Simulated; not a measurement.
**GaH3 (SMILES [GaH3]): HSE06/STO-3G**

Aim: the vertical electron affinity of GaH3 at HSE06/STO-3G, from 2 runs. 

The calculation is run with an electronic-structure code.

79 further runs of the same task are left out: 55 that didn't finish, 24 set aside as unsound or not needed.

## 1. The molecule

GaH3: 4 atoms, total charge 0, spin state singlet. SMILES: `[GaH3]`. The coordinates come from a PBE0-D4/def2-TZVP relaxation.

Bond lengths: Ga1–H2 1.568 Å, Ga1–H3 1.568 Å, Ga1–H4 1.568 Å. Angles: H2–Ga1–H3 120.0°, H2–Ga1–H4 120.0°, H3–Ga1–H4 120.0°.

## 2. The energy at HSE06/STO-3G

run.yaml reads:

```yaml
basis:
  gaussian:
    orbitals: STO-3G
crystal:
  periodic: [false, false, false]
  atoms:
    - {symbol: Ga, position_ang: [0.013400, -0.014900, -0.004600]}
    - {symbol: H, position_ang: [1.252400, 0.343800, 0.887700]}
    - {symbol: H, position_ang: [-0.552100, -1.477800, -0.009700]}
    - {symbol: H, position_ang: [-0.658400, 1.088700, -0.893700]}
magnetization:
  spin_polarized: false
hamiltonian:
  xc: {name: HSE06}
accuracy: high
```

Started as:

```sh
dft run run.yaml --threads 1 --pin off --max-ram 2610MiB --events-out events.jsonl --progress --plain --runs-dir runs
```

Log:

```text
Warning: RAYON_NUM_THREADS=1 ignored (pool sized by the plan → 1); use --threads N
Functional definition: HSE06
  name "HSE06"
  parameter a = 0.25
  parameter omega = 0.11/bohr
  exchange = pbe_x - a*pbe_x_sr(omega) + a*exact_x_sr(omega)
  correlation = pbe_c
262 factors; integrals over basis functions are off by at most 1.1e-8 eV
48 factors; integrals over basis functions are off by at most 1.0e-9 eV
mean field evaluation 1: about -51355.6280 eV, gradient 4.1e2 eV
mean field evaluation 2: about -51762.0620 eV, gradient 7.0e1 eV
mean field evaluation 4: about -51238.9655 eV, gradient 3.2e2 eV
mean field evaluation 8: about -51793.6392 eV, gradient 4.2e1 eV
mean field evaluation 16: about -51803.5093 eV, gradient 9.1e-2 eV
mean field evaluation 32: about -51803.5088 eV, gradient 2.1e-5 eV
mean field evaluation 64: about -51803.4174 eV, gradient 2.7e0 eV
mean field evaluation 96: about -51803.5088 eV, gradient 2.7e-5 eV
mean field -51803.50881572 eV, -1903.7438352984 hartree, gradient 2.7e-8 eV, S^2 0.000000; 6 other end points of the search recorded, 0 dependent functions left out
reference -51803.50881748 eV, -1903.7438353629 hartree; 17, 17 occupied and 4, 4 virtual orbitals, 262 factors
Total energy: -51803.50881748 eV, -1903.7438353629 hartree
```

Wall time 15 s (1 thread of Arm Neoverse V1, shared host).

## 3. The doublet anion, same level

job.yaml reads:

```yaml
crystal:
  periodic: [false, false, false]
  atoms:
    - symbol: Ga
      position_ang: [0.013400, -0.014900, -0.004600]
    - symbol: H
      position_ang: [1.252400, 0.343800, 0.887700]
    - symbol: H
      position_ang: [-0.552100, -1.477800, -0.009700]
    - symbol: H
      position_ang: [-0.658400, 1.088700, -0.893700]
basis:
  gaussian: {orbitals: STO-3G}
magnetization: {spin_polarized: true, initial_magnetization: 1}
accuracy: high
hamiltonian: {xc: hse06}
total_charge: -1
```

Started as:

```sh
dft run job.yaml --threads 1 --pin off --max-ram 2610MiB --events-out events.jsonl --progress --plain --runs-dir runs
```

Log (excerpt; [...] marks lines left out):

```text
Warning: RAYON_NUM_THREADS=1 ignored (pool sized by the plan → 1); use --threads N
[... 6 set-up lines as earlier in the session ...]
262 factors; integrals over basis functions are off by at most 1.1e-8 eV
48 factors; integrals over basis functions are off by at most 1.0e-9 eV
mean field evaluation 1: about -51421.9941 eV, gradient 2.1e2 eV
mean field evaluation 2: about -51755.6663 eV, gradient 4.9e1 eV
mean field evaluation 4: about -51349.4886 eV, gradient 1.3e2 eV
mean field evaluation 8: about -51778.5064 eV, gradient 4.2e1 eV
mean field evaluation 16: about -51801.4429 eV, gradient 3.9e0 eV
mean field evaluation 32: about -51801.6242 eV, gradient 1.5e-6 eV
mean field evaluation 64: about -51801.6218 eV, gradient 3.6e-1 eV
mean field -51801.62416524 eV, -1903.6745756706 hartree, gradient 5.0e-8 eV, S^2 0.751425; 6 other end points of the search recorded, 0 dependent functions left out
reference -51801.62416699 eV, -1903.6745757350 hartree; 18, 17 occupied and 3, 4 virtual orbitals, 262 factors
Total energy: -51801.62416699 eV, -1903.6745757350 hartree
```

Run time: 12 s. Hardware: 1 thread of Arm Neoverse V1, shared host; peak memory 0.12 GiB.

## 4. Results

At HSE06/STO-3G:

```
                                         quantity           value
                       singlet GaH3: total energy  -1903.74384 Eh
                      doublet anion: total energy  -1903.67458 Eh
                              doublet anion: ⟨S²⟩           0.751
vertical electron affinity (to the doublet anion)       -1.885 eV
```

In words: The anion lies 1.88 eV (182 kJ/mol) above the neutral: the electron isn't bound at this level, and such a value depends on the basis. Without diffuse functions anions come out too high. In a minimal basis such a difference can be off by several eV, whatever the method.
